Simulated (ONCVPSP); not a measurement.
# An ONCV potential for Ni, from input to tests

Aim: build the potential from the settings below, then test how well it stands in for the atom: other configurations, scattering, ghost states and the plane-wave cutoff that it needs.

Program: ONCVPSP 4.0.1. Reference atom: PBE, scalar-relativistic, spherical and spin-unpolarised. All values are calculated.

**1. Starting point**

Typed settings, in words:

```json
{
  "element": "nickel (Ni, Z = 28)",
  "type": "optimised norm-conserving Vanderbilt (ONCV)",
  "frozen core": "[Ar]",
  "valence charge": "10",
  "reference configuration": "3d8 4s2",
  "partial waves": "4s: rc 2.20 bohr, ncon 4, nbas 8, qcut 3.6 1/bohr, 2 projectors, debl 0.5 Ha; p scattering state at 0.36 Ha: rc 2.30 bohr, ncon 5, nbas 8, qcut 3.3 1/bohr, 3 projectors, debl 3.1 Ha; 3d: rc 1.45 bohr, ncon 3, nbas 6, qcut 11.9 1/bohr, 2 projectors, debl 2 Ha",
  "local potential": "polynomial inside 1.25 bohr (lpopt 5, dvloc0 0 Ha)",
  "core correction": "Teter function, parameters optimised by the program"
}
```

An earlier all-electron run gives the scale for the radii.

All-electron outer shells of the reference configuration (PBE, scalar-relativistic, ld1.x):

| shell | level (eV) | outermost node (bohr) | outermost maximum (bohr) |
| --- | --- | --- | --- |
| 3p | -71.39 | 0.27 | 0.65 |
| 3d | -8.87 | – | 0.63 |
| 4s | -5.64 | 0.92 | 2.24 |
| 4p | -1.22 | 1.00 | 3.17 |

**2. Generation**

File Ni.dat:

```
# ATOM AND REFERENCE CONFIGURATION
# atsym  z   nc   nv     iexc    psfile
  Ni 28.00    5    2        4      upf
#
#   n    l    f
    1    0    2.00
    2    0    2.00
    2    1    6.00
    3    0    2.00
    3    1    6.00
    3    2    8.00
    4    0    2.00
#
# PSEUDOPOTENTIAL AND OPTIMIZATION
# lmax
    2
#
#   l,   rc,      ep,       ncon, nbas, qcut
    0    2.20    0.00    4    8    3.60
    1    2.30    0.36    5    8    3.30
    2    1.45    0.00    3    6   11.90
#
# LOCAL POTENTIAL
# lloc, lpopt,  rc(5),   dvloc0
    4    5    1.25    0.00
#
# VANDERBILT-KLEINMAN-BYLANDER PROJECTORs
# l, nproj, debl
    0    2    0.50
    1    3    3.10
    2    2    2.00
#
# MODEL CORE CHARGE
# icmod, fcfact, rcfact
    4    0.35    0.00
#
# LOG DERIVATIVE ANALYSIS
# epsh1, epsh2, depsh
   -2.00    5.00    0.02
#
# OUTPUT GRID
# rlmax, drl
    6.00    0.01
#
# TEST CONFIGURATIONS
# ncnf
    4
# nvcnf
#   n    l    f
    2
    3    2    8.00
    4    0    1.00
#
    2
    3    2    8.00
    4    0    0.00
#
    2
    3    2    7.00
    4    0    0.00
#
    3
    3    2    7.00
    4    0    2.00
    4    1    1.00
#
```

Launch:

```
$ oncvpsp.x < Ni.dat > Ni.out
```

Output in Ni.out (without the consistency checks and plot data):

```text
ONCVPSP  (Optimized Norm-Conservinng Vanderbilt PSeudopotential)
scalar-relativistic version 4.0.1

#   n    l    f        energy (Ha)
    1    0    2.00    -3.0179302E+02
    2    0    2.00    -3.6081658E+01
    2    1    6.00    -3.1041524E+01
    3    0    2.00    -4.0813551E+00
    3    1    6.00    -2.6234603E+00
    3    2    8.00    -3.2611809E-01
    4    0    2.00    -2.0737762E-01

Reference configufation results
  iterations    31
  all-electron total energy (Ha)   -1.52053716D+03

Begin loop to  construct optimized pseudo wave functions
and semi-local pseudopoentials for all angular momenta

   Wellstate for l =  0  n =  5
     eigenvalue =   0.2926
     asymptotic potential =   0.7926
     half-point radius =  6.3816

Calculating optimized projector #   1

 for l=   0

    Fraction of norm inside rc  0.331672
    Optimizing pswf for qcut=   3.61 a_B^-1,  ecut=   6.50 Ha
    Residual kinetic energy error=  1.38D-04 Ha

    Energy error per electron        Cutoff
         Ha          eV             Ha
         0.01000     0.27211        3.18
         0.00100     0.02721        5.02
         0.00010     0.00272        7.58
         0.00001     0.00027       30.26

Calculating optimized projector #   2

 for l=   0

    Fraction of norm inside rc  0.165212
    Optimizing pswf for qcut=   3.61 a_B^-1,  ecut=   6.50 Ha
    Residual kinetic energy error=  1.51D-04 Ha

    Energy error per electron        Cutoff
         Ha          eV             Ha
         0.01000     0.27211        3.30
         0.00100     0.02721        5.14
         0.00010     0.00272        7.43
         0.00001     0.00027       27.34

WARNING wellstate: moderately localized bound state found for n= 4 l=  1
WARNING scattering state with energy  0.05000000
WARNING will be used for the first projector

   Wellstate for l =  1  n =  4
     eigenvalue =   0.0500
     asymptotic potential =   0.5500
     half-point radius =  4.5164

   Wellstate for l =  1  n =  6
     eigenvalue =   3.1500
     asymptotic potential =   3.6500
     half-point radius =  3.6255

   Wellstate for l =  1  n =  8
     eigenvalue =   6.2500
     asymptotic potential =   6.7500
     half-point radius =  4.0685

Calculating optimized projector #   1

 for l=   1

    Fraction of norm inside rc  0.285843
    Optimizing pswf for qcut=   3.29 a_B^-1,  ecut=   5.43 Ha
    Residual kinetic energy error=  3.01D-04 Ha

    Energy error per electron        Cutoff
         Ha          eV             Ha
         0.01000     0.27211        1.23
         0.00100     0.02721        4.00
         0.00010     0.00272        7.46
         0.00001     0.00027       20.02

Calculating optimized projector #   2

 for l=   1

    Fraction of norm inside rc  0.184410
    Optimizing pswf for qcut=   3.29 a_B^-1,  ecut=   5.43 Ha
    Residual kinetic energy error=  6.63D-02 Ha

    Energy error per electron        Cutoff
         Ha          eV             Ha
         0.01000     0.27211        8.32
         0.00100     0.02721       24.49
         0.00010     0.00272       45.74
         0.00001     0.00027       51.93

Calculating optimized projector #   3

 for l=   1

    Fraction of norm inside rc  0.124550
    Optimizing pswf for qcut=   3.29 a_B^-1,  ecut=   5.43 Ha
    Residual kinetic energy error=  5.25D-01 Ha

    Energy error per electron        Cutoff
         Ha          eV             Ha
         0.01000     0.27211       32.19
         0.00100     0.02721       57.55
         0.00010     0.00272       64.67
         0.00001     0.00027       69.75

   Wellstate for l =  2  n =  5
     eigenvalue =   1.6739
     asymptotic potential =   2.1739
     half-point radius =  3.9421

Calculating optimized projector #   1

 for l=   2

    Fraction of norm inside rc  0.819742
    Optimizing pswf for qcut=  11.91 a_B^-1,  ecut=  70.97 Ha
    Residual kinetic energy error=  5.20D-07 Ha

    Energy error per electron        Cutoff
         Ha          eV             Ha
         0.01000     0.27211       42.34
         0.00100     0.02721       50.27
         0.00010     0.00272       56.47
         0.00001     0.00027       61.79

Calculating optimized projector #   2

 for l=   2

    Fraction of norm inside rc  0.073582
    Optimizing pswf for qcut=  11.91 a_B^-1,  ecut=  70.97 Ha
    Residual kinetic energy error=  2.59D-07 Ha

    Energy error per electron        Cutoff
         Ha          eV             Ha
         0.01000     0.27211       39.92
         0.00100     0.02721       49.80
         0.00010     0.00272       57.28
         0.00001     0.00027       63.29

Construct Vanderbilt / Kleinmman-Bylander projectors

B matrix Hermiticity error, ll=   0
   1   2    1.5511E-05

  Orthonormal projector coefficients  5.6002E+00  5.0795E-01

B matrix Hermiticity error, ll=   1
   1   2   -1.1991E-04
   1   3   -7.4891E-05
   2   3   -1.9043E-04

  Orthonormal projector coefficients  1.1635E+01  3.5444E+00  4.6245E-01

B matrix Hermiticity error, ll=   2
   1   2   -1.8310E-04

  Orthonormal projector coefficients -1.0559E+01 -3.0603E+00

Model core correction analysis
  based on d2Exc/dn_idn_j

d2excae - all-electron derivatives

   -2.657990D-02   -6.554948D-03
   -6.553522D-03   -3.205955D-02

d2excps - pseudofunction derivatives with no core correction

   -4.481017D-02   -7.144046D-03
   -7.142188D-03   -3.305490D-02

rms 2nd derivative error    9.138206E-03

rmatch, rhocmatch    0.8891   10.5938

Coarse scan for minimum error
  matrix elements: rms 2nd-derivative errors (mHa)
  column index : amplitude prefactor to rhocmatch
  row index : scale prefactor to rmatch

         1.500  2.000  2.500  3.000  3.500  4.000  4.500  5.000  5.500  6.000

  1.0    7.934  7.556  7.200  6.883  6.605  6.361  6.141  5.940  5.752  5.574
  1.1    7.457  6.961  6.499  6.083  5.710  5.373  5.066  4.781  4.514  4.263
  1.2    6.923  6.300  5.728  5.210  4.744  4.321  3.933  3.575  3.242  2.930
  1.3    6.355  5.605  4.924  4.313  3.764  3.267  2.813  2.397  2.012  1.655
  1.4    5.771  4.902  4.124  3.432  2.814  2.257  1.753  1.292  0.871  0.485
  1.5    5.190  4.216  3.357  2.600  1.930  1.336  0.809  0.376  0.311  0.644
  1.6    4.631  3.571  2.653  1.863  1.194  0.690  0.562  0.857  1.257  1.655
  1.7    4.113  2.998  2.072  1.349  0.936  0.997  1.362  1.800  2.235  2.648
  1.8    3.661  2.554  1.745  1.348  1.445  1.835  2.307  2.781  3.233  3.656
  1.9    3.319  2.338  1.851  1.904  2.294  2.797  3.313  3.808  4.271  4.702

Nelder-Mead iteration
 converged in  16 steps
amplitude prefactor, scale prefactor
    6.4827    1.4095

Optimized Teter model core charge

d2excps - pseudofunction derivatives with core correction

   -2.661296D-02   -6.406858D-03
   -6.405329D-03   -3.216760D-02

rms 2nd derivative error    1.190168E-04

Pseudoatom total energy  -37.594476

Diagnostic tests using Vanderbilt-Kleinman-Bylander pseudopotentials
  1 or more projectors used as specified by nproj input data

   l    rcore       rmatch      e in        delta e   norm test  slope test

   0   2.2072635   2.2742808  -0.2073776  -0.0000008   1.0000134   1.0000465
   0   2.2072635   2.2742808   0.2926224   0.0000029   1.0000107   1.0000107

   1   2.3016541   2.3715373   0.0500000   0.0000012   1.0000536   1.0000536
   1   2.3016541   2.3715373   3.1500000   0.0000435   1.0001761   1.0001761
   1   2.3016541   2.3715373   6.2500000   0.0000193   1.0003813   1.0003813

   2   1.4520967   1.4961855  -0.3261181  -0.0000095   1.0001133   1.0001154
   2   1.4520967   1.4961855   1.6738819   0.0000079   1.0002183   1.0002183

 Testing for bound ghosts
   n   l    E NL Schr. Eq   E Basis Diag.   E Cutoff

   1   0       -0.207378       -0.201994     53.48

   2   1       -0.045024       -0.018052     74.18

   3   2       -0.326128       -0.324253     87.48

 Testing for highly-localized positive-energy ghosts
       l    <radius>/rc     E Basis Diag.   E Cutoff

       0        0.206130        0.185322     53.48  WARNING - GHOST(+)

Test configuration 0

   n   l     f        eae           eps        diff
   1   0  2.0000 -301.79302479
   2   0  2.0000  -36.08165790
   2   1  6.0000  -31.04152425
   3   0  2.0000   -4.08135507
   3   1  6.0000   -2.62346029
   3   2  8.0000   -0.32611809   -0.32612762   -9.53D-06
   4   0  2.0000   -0.20737762   -0.20737841   -7.89D-07

    Total energies and differences
      AE_ref= -1.52053716D+03  AE_tst= -1.52053716D+03  dif=  0.00D+00
      PS_ref= -3.75944762D+01  PS_tst= -3.75944762D+01  dif=  4.97D-13
      PSP excitation error= -4.97D-13

Test configuration 1

   n   l     f        eae           eps        diff
   1   0  2.0000 -302.12970706
   2   0  2.0000  -36.41105929
   2   1  6.0000  -31.37153017
   3   0  2.0000   -4.41610021
   3   1  6.0000   -2.95872329
   3   2  8.0000   -0.65871516   -0.65732230    1.39D-03
   4   0  1.0000   -0.48450941   -0.48472230   -2.13D-04

    Total energies and differences
      AE_ref= -1.52053716D+03  AE_tst= -1.52019455D+03  dif=  3.43D-01
      PS_ref= -3.75944762D+01  PS_tst= -3.72517172D+01  dif=  3.43D-01
      PSP excitation error= -1.48D-04

Test configuration 2

   n   l     f        eae           eps        diff
   1   0  2.0000 -302.52322818
   2   0  2.0000  -36.79354193
   2   1  6.0000  -31.75492161
   3   0  2.0000   -4.80484065
   3   1  6.0000   -3.34774717
   3   2  8.0000   -1.04241554   -1.03900089    3.41D-03

    Total energies and differences
      AE_ref= -1.52053716D+03  AE_tst= -1.51955692D+03  dif=  9.80D-01
      PS_ref= -3.75944762D+01  PS_tst= -3.66138900D+01  dif=  9.81D-01
      PSP excitation error= -3.44D-04

Test configuration 3

   n   l     f        eae           eps        diff
   1   0  2.0000 -303.27509033
   2   0  2.0000  -37.56643301
   2   1  6.0000  -32.52586860
   3   0  2.0000   -5.53382286
   3   1  6.0000   -4.06840434
   3   2  7.0000   -1.72953876   -1.73791136   -8.37D-03

    Total energies and differences
      AE_ref= -1.52053716D+03  AE_tst= -1.51818005D+03  dif=  2.36D+00
      PS_ref= -3.75944762D+01  PS_tst= -3.52352879D+01  dif=  2.36D+00
      PSP excitation error= -2.07D-03

Test configuration 4

   n   l     f        eae           eps        diff
   1   0  2.0000 -302.10576411
   2   0  2.0000  -36.42177835
   2   1  6.0000  -31.37902253
   3   0  2.0000   -4.38657161
   3   1  6.0000   -2.92183820
   3   2  7.0000   -0.59568835   -0.60149056   -5.80D-03
   4   0  2.0000   -0.29677667   -0.29627661    5.00D-04
   4   1  1.0000   -0.09620227   -0.09520576    9.97D-04

    Total energies and differences
      AE_ref= -1.52053716D+03  AE_tst= -1.52014964D+03  dif=  3.88D-01
      PS_ref= -3.75944762D+01  PS_tst= -3.72025568D+01  dif=  3.92D-01
      PSP excitation error= -4.40D-03
```

Wall time 4.8 s (1 thread, shared host).

The projector energies used in the p channel were 0.050, 3.150, 6.250 Ha; the program set a typed value aside.

Partial waves on a coarse radial grid (AE all-electron, PS pseudo):

```
r (bohr)    4s AE   4s PS
   0.115   0.1192  0.0074
   0.230   0.1102  0.0168
   0.345  -0.0966  0.0303
   0.460  -0.2417  0.0500
   0.575  -0.2731  0.0772
   0.690  -0.2189  0.1127
   0.805  -0.1174  0.1560
   0.920   0.0022  0.2057
   1.035   0.1223  0.2600
   1.150   0.2333  0.3170
   1.265   0.3307  0.3748
   1.380   0.4129  0.4316
   1.495   0.4804  0.4851
   1.610   0.5340  0.5331
   1.725   0.5752  0.5732
   1.840   0.6054  0.6042
   1.955   0.6261  0.6257
   2.070   0.6387  0.6386
   2.185   0.6443  0.6443
   2.300   0.6440  0.6440
   2.415   0.6389  0.6389
   2.530   0.6296  0.6296
   2.645   0.6171  0.6171
   2.760   0.6019  0.6019
   2.875   0.5846  0.5846
   2.990   0.5657  0.5657
```

Densities times 4π (e/bohr³); a dash where the program caps the true core:

```
r (bohr)  pseudo valence  true core  model core
   0.115          0.2612          –       66.87
   0.345           10.61      108.2       53.95
   0.575           22.78      37.33        34.8
   0.805           14.61      15.83       17.57
   1.035           5.665       5.02       6.671
   1.265           2.409      1.451       1.763
   1.495           1.266     0.4102      0.2722
   1.725          0.7466     0.1162     0.01305
   1.955          0.4766    0.03331   0.0006172
   2.185          0.3188   0.009689    0.001102
   2.415          0.2193   0.002857   6.504e-05
   2.645          0.1533  0.0008539   4.736e-05
   2.875           0.108  0.0002579   4.183e-05
```

**3. The configuration tests of the same run**

Excitation and ionisation energies from 3d8 4s2, with the error of the potential.

```tsv
valence configuration	charge	ΔE all-electron (eV)	error AE − PS (meV)
3d8 4s1	+1	9.323	-4.0
3d8 4s0	+2	26.674	-9.4
3d7 4s0	+3	64.140	-56
3d7 4s2 4p1	0	10.545	-120
```

**4. Scattering by logarithmic derivatives**

Taken from the files of the generation run. The phase is arctan(r·R′/R) of the radial function R, unwrapped, with energies in Ha. A pole is an energy at which the radial function vanishes at the test radius. The pseudo phase is shifted by a multiple of π to meet the all-electron one at the reference energy. Levels narrower than the energy grid can be missing from the poles. The last column is the largest difference on the grid between −0.5 and +0.5 Ha.

| channel | radius (bohr) | reference (Ha) | poles AE | poles PS | window around the reference with phases within 0.05 rad (Ha) | largest difference near zero (rad) |
| --- | --- | --- | --- | --- | --- | --- |
| s | 2.23 | -0.21 | 1.23 | 1.23 | below 3.1 | 0.000 |
| p | 2.33 | 0.05 | 1.60 | 1.60 | the whole range | 0.002 |
| d | 1.47 | -0.33 | 0.23 | 0.23 | the whole range | 0.000 |

Phases (rad) along the scan:

```
E (Ha)    p AE    p PS    d AE    d PS
 -1.98   1.284   1.276   1.023   1.023
 -1.62   1.236   1.231   0.897   0.898
 -1.26   1.165   1.161   0.653   0.653
 -0.90   1.042   1.039   0.081   0.082
 -0.54   0.782   0.780  -0.813  -0.813
 -0.18   0.111   0.111  -1.316  -1.316
  0.18  -0.810  -0.810  -1.548  -1.548
  0.54  -1.224  -1.225  -1.691  -1.691
  0.90  -1.402  -1.403  -1.806  -1.806
  1.26  -1.502  -1.503  -1.920  -1.920
  1.62  -1.574  -1.575  -2.059  -2.059
  1.98  -1.637  -1.638  -2.252  -2.252
  2.34  -1.705  -1.706  -2.554  -2.553
  2.70  -1.798  -1.798  -3.011  -3.009
  3.06  -1.971  -1.971  -3.525  -3.521
  3.42  -2.472  -2.473  -3.906  -3.901
  3.78  -3.733  -3.738  -4.141  -4.137
  4.14  -4.284  -4.286  -4.288  -4.284
  4.50  -4.461  -4.463  -4.387  -4.382
  4.86  -4.547  -4.548  -4.457  -4.453
```

**5. Plane-wave cutoff and ghosts**

Read off the output, the cutoffs (Ha) at which the residual kinetic energy of the hardest occupied pseudo-wave falls to 1 and 0.1 mHa per electron: 50 Ha and 56 Ha.

The program's own ghost test: no bound ghost flagged; GHOST(+) flagged for s at 5.0 eV.

Cutoff (Ha) at which the first wave of each channel reaches a given error (Ha per electron):

```
  error     s     p     d
1.0e-02   3.2   1.2  42.3
3.2e-03   4.2   1.9  46.7
1.0e-03   5.0   4.0  50.3
3.2e-04   5.9   5.3  53.6
1.0e-04   7.6   7.5  56.5
3.2e-05  17.0  12.2  59.2
1.0e-05  30.3  20.0  61.8
```

**6. Results**

| quantity | value |
| --- | --- |
| cutoffs for 1 and 0.1 mHa per electron, occupied waves | 50 Ha and 56 Ha |
| bound ghosts | none found |
| GHOST(+) flags | s at 5 eV |
| largest test error (AE − PS) | -120 meV, for 3d7 4s2 4p1 |
| largest phase difference near zero energy, channels read | 0.002 rad |
| rms error of d²Exc/dn², without and with the model core | 9.14 and 0.12 mHa |
| projector energies reset by the program | p: 0.050, 3.150, 6.250 Ha |

In words: The worst unpolarised test, 3d7 4s2 4p1, is off by 120 meV on 10.5 eV; by total energies transferability rates as poor. It counts as hard, with 50 Ha needed at the looser tolerance. At the looser tolerance the 3d wave is the slowest; 4s needs 5 Ha. No bound ghost shows below the valence levels. Near zero energy the phases of the channels with partial waves agree within 0.002 rad. The program also flags highly localised states, GHOST(+) (s). All of this concerns the isolated atom, not yet a solid.
